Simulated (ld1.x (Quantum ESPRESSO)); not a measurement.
# Pseudopotential generation for Tb: RRKJ, PBEsol, part 2 of 2

Aim: build the potential from the settings below, then test how well it stands in for the atom: other configurations, scattering, ghost states and the plane-wave cutoff that it needs.

ld1.x (Quantum ESPRESSO) 7.5; PBEsol, scalar-relativistic. The steps go on from the part before.

### 3 Testing the new file in other configurations

Input file Tb.test.in:

```
 &input
   title='Tb', zed=65., rel=1, dft='PBESOL', iswitch=2,
   config='[Xe] 4f9 5d0 6s1 6p0'
 /
 &test
   file_pseudo='Tb.UPF', nconf=8,
   configts(1)='4f9 5d0 6s1 6p0',
   configts(2)='4f9 5d0 6s2 6p0',
   configts(3)='4f9 5d0 6s0 6p0',
   configts(4)='4f8 5d0 6s0 6p0',
   configts(5)='4f9 5d1 6s1 6p0',
   configts(6)='4f9 5d0 6s1.5 6p0',
   configts(7)='4f8 5d1 6s1 6p0',
   configts(8)='4f10 5d0 6s0 6p0'
 /
```

On the command line:

```sh
$ ld1.x < Tb.test.in > Tb.test.out
```

Tb.test.out, the pseudopotential blocks, each with the warnings that came before it:

```text
     Warning: convergence not achieved
     Warning: n=4, l=3 expected 0 nodes, found 1
     ---------------------- Testing the pseudopotential ----------------------

     Tb
     scalar relativistic calculation

     atomic number is 65.00   valence charge is 11.00
     dft =PBESOL   lsd =0 sic =0 latt =0  beta=0.20 tr2=1.0E-14
     mesh =1263 r(mesh) =  99.54529 xmin = -7.00 dx = 0.01250

     n l     nl             e AE (Ry)        e PS (Ry)    De AE-PS (Ry)
     4 3     4F   1( 9.00)       -0.69342       -0.69342        0.00000
     3 2     5D   1( 0.00)       -0.51242       -0.51242        0.00000
     1 0     6S   1( 1.00)       -0.64166       -0.64166        0.00000
     2 1     6P   1( 0.00)       -0.39401       -0.39401        0.00000

     eps = 8.4E-11  iter =201

     Etot =  -23409.575763 Ry,  -11704.787881 Ha, -318503.503969 eV
     Etotps =   -86.489405 Ry,     -43.244703 Ha,   -1176.748305 eV

     Ekin =     230.953181 Ry,     115.476590 Ha,    3142.278105 eV
     Encl =    -151.028396 Ry,     -75.514198 Ha,   -2054.846010 eV
     Ehrt =      84.036484 Ry,      42.018242 Ha,    1143.374615 eV
     Ecxc =     -14.705049 Ry,      -7.352525 Ha,    -200.072389 eV
     Epseu=    -235.745625 Ry,    -117.872812 Ha,   -3207.482626 eV

     ---------------------- End of pseudopotential test ----------------------

     Warning: convergence not achieved
     Warning: n=2, l=1 expected 0 nodes, found 3
     Warning: n=3, l=2 expected 0 nodes, found 2
     ---------------------- Testing the pseudopotential ----------------------

     Tb
     scalar relativistic calculation

     atomic number is 65.00   valence charge is 11.00
     dft =PBESOL   lsd =0 sic =0 latt =0  beta=0.20 tr2=1.0E-14
     mesh =1263 r(mesh) =  99.54529 xmin = -7.00 dx = 0.01250

     n l     nl             e AE (Ry)        e PS (Ry)    De AE-PS (Ry)
     4 3     4F   1( 9.00)       -0.22576       -0.00610       -0.21966  !
     3 2     5D   1( 0.00)       -0.09690       -0.09690        0.00000
     1 0     6S   1( 2.00)       -0.27360       -0.00000       -0.27360  !
     2 1     6P   1( 0.00)       -0.08480       -0.08480        0.00000

     eps = 2.2E-01  iter =201

     Etot =  -23410.029872 Ry,  -11705.014936 Ha, -318509.682433 eV
     Etotps =    -4.368766 Ry,      -2.184383 Ha,     -59.440085 eV
     dEtot_ae =      -0.454109 Ry
     dEtot_ps =      82.120639 Ry,   Delta E=     -82.574748 Ry

     Ekin =      28.603577 Ry,      14.301789 Ha,     389.171491 eV
     Encl =     -35.033629 Ry,     -17.516815 Ha,    -476.656806 eV
     Ehrt =       5.190493 Ry,       2.595247 Ha,      70.620261 eV
     Ecxc =      -3.129207 Ry,      -1.564604 Ha,     -42.575031 eV

     ---------------------- End of pseudopotential test ----------------------

     ---------------------- Testing the pseudopotential ----------------------

     Tb
     scalar relativistic calculation

     atomic number is 65.00   valence charge is 11.00
     dft =PBESOL   lsd =0 sic =0 latt =0  beta=0.20 tr2=1.0E-14
     mesh =1263 r(mesh) =  99.54529 xmin = -7.00 dx = 0.01250

     n l     nl             e AE (Ry)        e PS (Ry)    De AE-PS (Ry)
     4 3     4F   1( 9.00)       -1.23856       -1.23450       -0.00405
     3 2     5D   1( 0.00)       -0.99389       -0.96898       -0.02491  !
     1 0     6S   1( 0.00)       -1.04021       -1.00342       -0.03679  !
     2 1     6P   1( 0.00)       -0.72765       -0.69650       -0.03115  !

     eps = 4.2E-15  iter = 18

     Etot =  -23408.736860 Ry,  -11704.368430 Ha, -318492.090118 eV
     Etotps =   -85.663071 Ry,     -42.831536 Ha,   -1165.505457 eV
     dEtot_ae =       0.838903 Ry
     dEtot_ps =       0.826334 Ry,   Delta E=       0.012568 Ry

     Ekin =     231.732876 Ry,     115.866438 Ha,    3152.886396 eV
     Encl =    -145.064312 Ry,     -72.532156 Ha,   -1973.700511 eV
     Ehrt =      78.914252 Ry,      39.457126 Ha,    1073.683101 eV
     Ecxc =     -14.489105 Ry,      -7.244552 Ha,    -197.134312 eV
     Epseu=    -236.756783 Ry,    -118.378391 Ha,   -3221.240131 eV

     ---------------------- End of pseudopotential test ----------------------

     ---------------------- Testing the pseudopotential ----------------------

     Tb
     scalar relativistic calculation

     atomic number is 65.00   valence charge is 11.00
     dft =PBESOL   lsd =0 sic =0 latt =0  beta=0.20 tr2=1.0E-14
     mesh =1263 r(mesh) =  99.54529 xmin = -7.00 dx = 0.01250

     n l     nl             e AE (Ry)        e PS (Ry)    De AE-PS (Ry)
     4 3     4F   1( 8.00)       -2.51896       -2.82275        0.30379  !
     3 2     5D   1( 0.00)       -1.81811       -1.81548       -0.00263
     1 0     6S   1( 0.00)       -1.66302       -1.65235       -0.01067  !
     2 1     6P   1( 0.00)       -1.25860       -1.20972       -0.04888  !

     eps = 3.8E-15  iter = 12

     Etot =  -23406.874176 Ry,  -11703.437088 Ha, -318466.747008 eV
     Etotps =   -83.656801 Ry,     -41.828401 Ha,   -1138.208765 eV
     dEtot_ae =       2.701587 Ry
     dEtot_ps =       2.832604 Ry,   Delta E=      -0.131017 Ry

     Ekin =     214.733530 Ry,     107.366765 Ha,    2921.598510 eV
     Encl =    -131.255661 Ry,     -65.627831 Ha,   -1785.824245 eV
     Ehrt =      64.956881 Ry,      32.478440 Ha,     883.783387 eV
     Ecxc =     -12.943424 Ry,      -6.471712 Ha,    -176.104260 eV
     Epseu=    -219.148126 Ry,    -109.574063 Ha,   -2981.662157 eV

     ---------------------- End of pseudopotential test ----------------------

     Warning: convergence not achieved
     Warning: n=1, l=0 expected 0 nodes, found 1
     ---------------------- Testing the pseudopotential ----------------------

     Tb
     scalar relativistic calculation

     atomic number is 65.00   valence charge is 11.00
     dft =PBESOL   lsd =0 sic =0 latt =0  beta=0.20 tr2=1.0E-14
     mesh =1263 r(mesh) =  99.54529 xmin = -7.00 dx = 0.01250

     n l     nl             e AE (Ry)        e PS (Ry)    De AE-PS (Ry)
     4 3     4F   1( 9.00)       -0.16653       -0.01499       -0.15155  !
     3 2     5D   1( 1.00)       -0.06920       -0.02179       -0.04742  !
     1 0     6S   1( 1.00)       -0.25536       -0.00000       -0.25536  !
     2 1     6P   1( 0.00)       -0.08058       -0.08058        0.00000

     eps = 3.5E-01  iter =201

     Etot =  -23409.847738 Ry,  -11704.923869 Ha, -318507.204377 eV
     Etotps =    -1.200304 Ry,      -0.600152 Ha,     -16.330971 eV
     dEtot_ae =      -0.271975 Ry
     dEtot_ps =      85.289101 Ry,   Delta E=     -85.561076 Ry

     Ekin =      16.995057 Ry,       8.497528 Ha,     231.229526 eV
     Encl =     -18.189485 Ry,      -9.094743 Ha,    -247.480556 eV
     Ehrt =       1.437493 Ry,       0.718747 Ha,      19.558091 eV
     Ecxc =      -1.443369 Ry,      -0.721684 Ha,     -19.638033 eV

     ---------------------- End of pseudopotential test ----------------------

     Warning: convergence not achieved
     ---------------------- Testing the pseudopotential ----------------------

     Tb
     scalar relativistic calculation

     atomic number is 65.00   valence charge is 11.00
     dft =PBESOL   lsd =0 sic =0 latt =0  beta=0.20 tr2=1.0E-14
     mesh =1263 r(mesh) =  99.54529 xmin = -7.00 dx = 0.01250

     n l     nl             e AE (Ry)        e PS (Ry)    De AE-PS (Ry)
     4 3     4F   1( 9.00)       -0.44870       -0.00036       -0.44834  !
     3 2     5D   1( 0.00)       -0.29494       -0.29494        0.00000
     1 0     6S   1( 1.50)       -0.45264       -0.00000       -0.45264  !
     2 1     6P   1( 0.00)       -0.23376       -0.23376        0.00000

     eps = 2.7E-01  iter =201

     Etot =  -23409.848906 Ry,  -11704.924453 Ha, -318507.220266 eV
     Etotps =    -2.433955 Ry,      -1.216977 Ha,     -33.115644 eV
     dEtot_ae =      -0.273143 Ry
     dEtot_ps =      84.055450 Ry,   Delta E=     -84.328593 Ry

     Ekin =      23.514980 Ry,      11.757490 Ha,     319.937598 eV
     Encl =     -26.735986 Ry,     -13.367993 Ha,    -363.761618 eV
     Ehrt =       3.060608 Ry,       1.530304 Ha,      41.641694 eV
     Ecxc =      -2.273557 Ry,      -1.136778 Ha,     -30.933318 eV

     ---------------------- End of pseudopotential test ----------------------

     Warning: convergence not achieved
     ---------------------- Testing the pseudopotential ----------------------

     Tb
     scalar relativistic calculation

     atomic number is 65.00   valence charge is 11.00
     dft =PBESOL   lsd =0 sic =0 latt =0  beta=0.20 tr2=1.0E-14
     mesh =1263 r(mesh) =  99.54529 xmin = -7.00 dx = 0.01250

     n l     nl             e AE (Ry)        e PS (Ry)    De AE-PS (Ry)
     4 3     4F   1( 8.00)       -1.13323       -1.36546        0.23224  !
     3 2     5D   1( 1.00)       -0.61526       -0.65617        0.04091  !
     1 0     6S   1( 1.00)       -0.69272       -0.69917        0.00645  !
     2 1     6P   1( 0.00)       -0.42253       -0.41189       -0.01065  !

     eps = 6.0E-11  iter =201

     Etot =  -23409.229536 Ry,  -11704.614768 Ha, -318498.793315 eV
     Etotps =   -86.051119 Ry,     -43.025559 Ha,   -1170.785116 eV
     dEtot_ae =       0.346227 Ry
     dEtot_ps =       0.438286 Ry,   Delta E=      -0.092060 Ry

     Ekin =     215.075279 Ry,     107.537639 Ha,    2926.248239 eV
     Encl =    -146.086841 Ry,     -73.043420 Ha,   -1987.612723 eV
     Ehrt =      77.897322 Ry,      38.948661 Ha,    1059.847053 eV
     Ecxc =     -13.701407 Ry,      -6.850703 Ha,    -186.417135 eV
     Epseu=    -219.235472 Ry,    -109.617736 Ha,   -2982.850549 eV

     ---------------------- End of pseudopotential test ----------------------

     BEWARE! Errors in PS-KS equations
     ---------------------- Testing the pseudopotential ----------------------

     Tb
     scalar relativistic calculation

     atomic number is 65.00   valence charge is 11.00
     dft =PBESOL   lsd =0 sic =0 latt =0  beta=0.20 tr2=1.0E-14
     mesh =1263 r(mesh) =  99.54529 xmin = -7.00 dx = 0.01250

     n l     nl             e AE (Ry)        e PS (Ry)    De AE-PS (Ry)
     4 3     4F   1(10.00)       -0.26119       -0.07836       -0.18283  !
     3 2     5D   1( 0.00)       -0.34935       -0.34935        0.00000
     1 0     6S   1( 0.00)       -0.52947       -0.52947        0.00000
     2 1     6P   1( 0.00)       -0.31611       -0.31611        0.00000

     eps = 3.8E-22  iter =  4

     Etot =  -23409.452635 Ry,  -11704.726317 Ha, -318501.828725 eV
     Etotps =    -0.783575 Ry,      -0.391788 Ha,     -10.661085 eV
     dEtot_ae =       0.123128 Ry
     dEtot_ps =      85.705830 Ry,   Delta E=     -85.582702 Ry

     Ekin =      -0.783575 Ry,      -0.391788 Ha,     -10.661085 eV
     Encl =       0.000000 Ry,       0.000000 Ha,       0.000000 eV
     Ehrt =       0.000000 Ry,       0.000000 Ha,       0.000000 eV
     Ecxc =       0.000000 Ry,       0.000000 Ha,       0.000000 eV

     ---------------------- End of pseudopotential test ----------------------
```

4 tests gave no usable energy difference (4f9 5d0 6s2 6p0; 4f9 5d1 6s1 6p0; 4f9 5d0 6s1.5 6p0; 4f10 5d0 6s0 6p0).

The tests as a table, with energies relative to 4f9 5d0 6s1 6p0. A star marks tests that logged a warning.

| valence configuration | charge | ΔE all-electron (eV) | error AE − PS (meV) |
| --- | --- | --- | --- |
| 4f9 5d0 6s0 6p0 | +2 | 11.414 | +171 |
| 4f8 5d0 6s0 6p0 | +3 | 36.757 | -1783 |
| 4f8 5d1 6s1 6p0 * | +1 | 4.711 | -1253 |

### 4 Does it scatter like the atom?

Taken from the files of the generation run. The phase is arctan(r·u′/u) with u = r·R, unwrapped, with energies in Ry. A pole is an energy at which the radial function vanishes at the test radius. The pseudo phase is shifted by a multiple of π to meet the all-electron one at the reference energy. Levels narrower than the energy grid can be missing from the poles. The last column is the largest difference on the grid between −1 and +1 Ry.

| channel | radius (bohr) | reference (Ry) | poles AE | poles PS | window around the reference with phases within 0.05 rad (Ry) | largest difference near zero (rad) |
| --- | --- | --- | --- | --- | --- | --- |
| s | 3.88 | -0.64 | 0.17, 4.21 | 0.12, 2.16 | below 0.6 | 0.103 |
| p | 3.88 | -0.39 | -2.28, 0.95 | 0.78, 3.99 | -2.2 to 1.1 | 0.038 |
| d | 3.88 | -0.51 | -0.27, 2.47 | -0.27, 3.23 | below 0.3 | 0.589 |
| f | 3.88 | -0.69 | -0.69, 1.57, 4.79 | -0.69, 2.40 | below -0.1 | 0.832 |

Phases (rad) along the scan:

| E (Ry) | f AE | f PS | p AE | p PS |
| --- | --- | --- | --- | --- |
| -3.00 | 1.423 | 1.423 | 1.395 | -1.740 |
| -2.52 | 1.410 | 1.410 | 1.356 | -1.761 |
| -2.04 | 1.392 | 1.393 | -1.767 | -1.791 |
| -1.56 | 1.368 | 1.369 | -1.829 | -1.840 |
| -1.08 | 1.328 | 1.331 | -1.930 | -1.938 |
| -0.60 | -1.837 | -1.829 | -2.252 | -2.255 |
| -0.12 | -2.006 | -1.967 | -3.898 | -3.915 |
| 0.36 | -2.667 | -2.324 | -4.536 | -4.562 |
| 0.84 | -4.317 | -3.778 | -4.689 | -4.727 |
| 1.32 | -4.639 | -4.446 | -4.775 | -4.847 |
| 1.80 | -4.768 | -4.615 | -4.861 | -5.079 |
| 2.28 | -4.899 | -4.696 | -5.017 | -6.766 |
| 2.76 | -5.313 | -4.753 | -5.770 | -7.616 |
| 3.24 | -7.340 | -4.807 | -7.416 | -7.758 |
| 3.72 | -7.692 | -4.879 | -7.678 | -7.825 |
| 4.20 | -7.789 | -5.027 | -7.766 | -7.876 |
| 4.68 | -7.843 | -5.711 | -7.814 | -7.935 |

### 5 Cutoff and ghost test in a Bessel basis

A separate test, outside the generator: the pseudo-atom's Hamiltonian at the reference potential is diagonalised in spherical Bessel functions j_l(qr) that vanish at 20 bohr, with q² up to the cutoff.

All-electron valence levels (Ry): 6p -0.3940, 5d -0.5124, 4f -0.6934, 6s -0.6417. The lowest levels of each channel (Ry) by cutoff; the last column sums, over occupied levels, occupation times the distance from the level at 400 Ry. A positive value at high cutoff is not a bound level.

| cutoff (Ry) | p #1 | d #1 | f #1 | s #1 | Σ f·Δε (mRy) |
| --- | --- | --- | --- | --- | --- |
| 8 | -0.3940 | -0.4949 | -0.0746 | -0.6397 | 5571.9 |
| 18 | -0.3940 | -0.5124 | -0.0746 | -0.6414 | 5570.0 |
| 35 | -0.3940 | -0.5124 | -0.0746 | -0.6416 | 5569.6 |
| 55 | -0.3940 | -0.5124 | -0.0746 | -0.6417 | 5569.2 |
| 80 | -0.3940 | -0.5124 | -0.0751 | -0.6417 | 5565.1 |
| 120 | -0.3940 | -0.5124 | -0.6654 | -0.6417 | 252.3 |
| 180 | -0.3940 | -0.5124 | -0.6924 | -0.6417 | 9.6 |
| 200 | -0.3940 | -0.5124 | -0.6931 | -0.6417 | 2.6 |
| 260 | -0.3940 | -0.5124 | -0.6934 | -0.6417 | 0.7 |
| 350 | -0.3940 | -0.5124 | -0.6934 | -0.6417 | 0.1 |
| 400 | -0.3940 | -0.5124 | -0.6934 | -0.6417 | 0.0 |

The sum stays within 10 mRy from 180 Ry and within 1 mRy from 260 Ry. The sum leaves out empty levels, which can need more. Ghost test: no level below the all-electron spectrum of its channel (p, d, f, s tested).

### 6 What came out

This closing draws on all 2 parts.

| quantity | value |
| --- | --- |
| cutoffs for 10 and 1 mRy, occupied levels | 180 Ry and 260 Ry |
| bound ghosts | none found |
| largest test error (AE − PS) | -1783 meV, for 4f8 5d0 6s0 6p0 (4 tests unsolved) |
| largest phase difference near zero energy, channels read | 0.832 rad |

**Reading.** The worst unpolarised test, 4f8 5d0 6s0 6p0, is off by 1783 meV on 36.8 eV; by total energies transferability rates as poor. Of the tests 4 gave no usable energy difference, which is a warning in itself. By its cutoff, 180 Ry for the looser tolerance, it is very hard. The slowest occupied level is 4f: taken alone it needs 200 Ry to come within 1 mRy, against 10 Ry for 6s. It is free of bound ghosts as far as tested. Near zero energy the largest phase difference among the channels read is 0.83 rad, in the f channel.

Time and hardware: the run behind this took 5.5 s of wall time on one thread of Arm Neoverse V2. The machine was shared with other jobs.
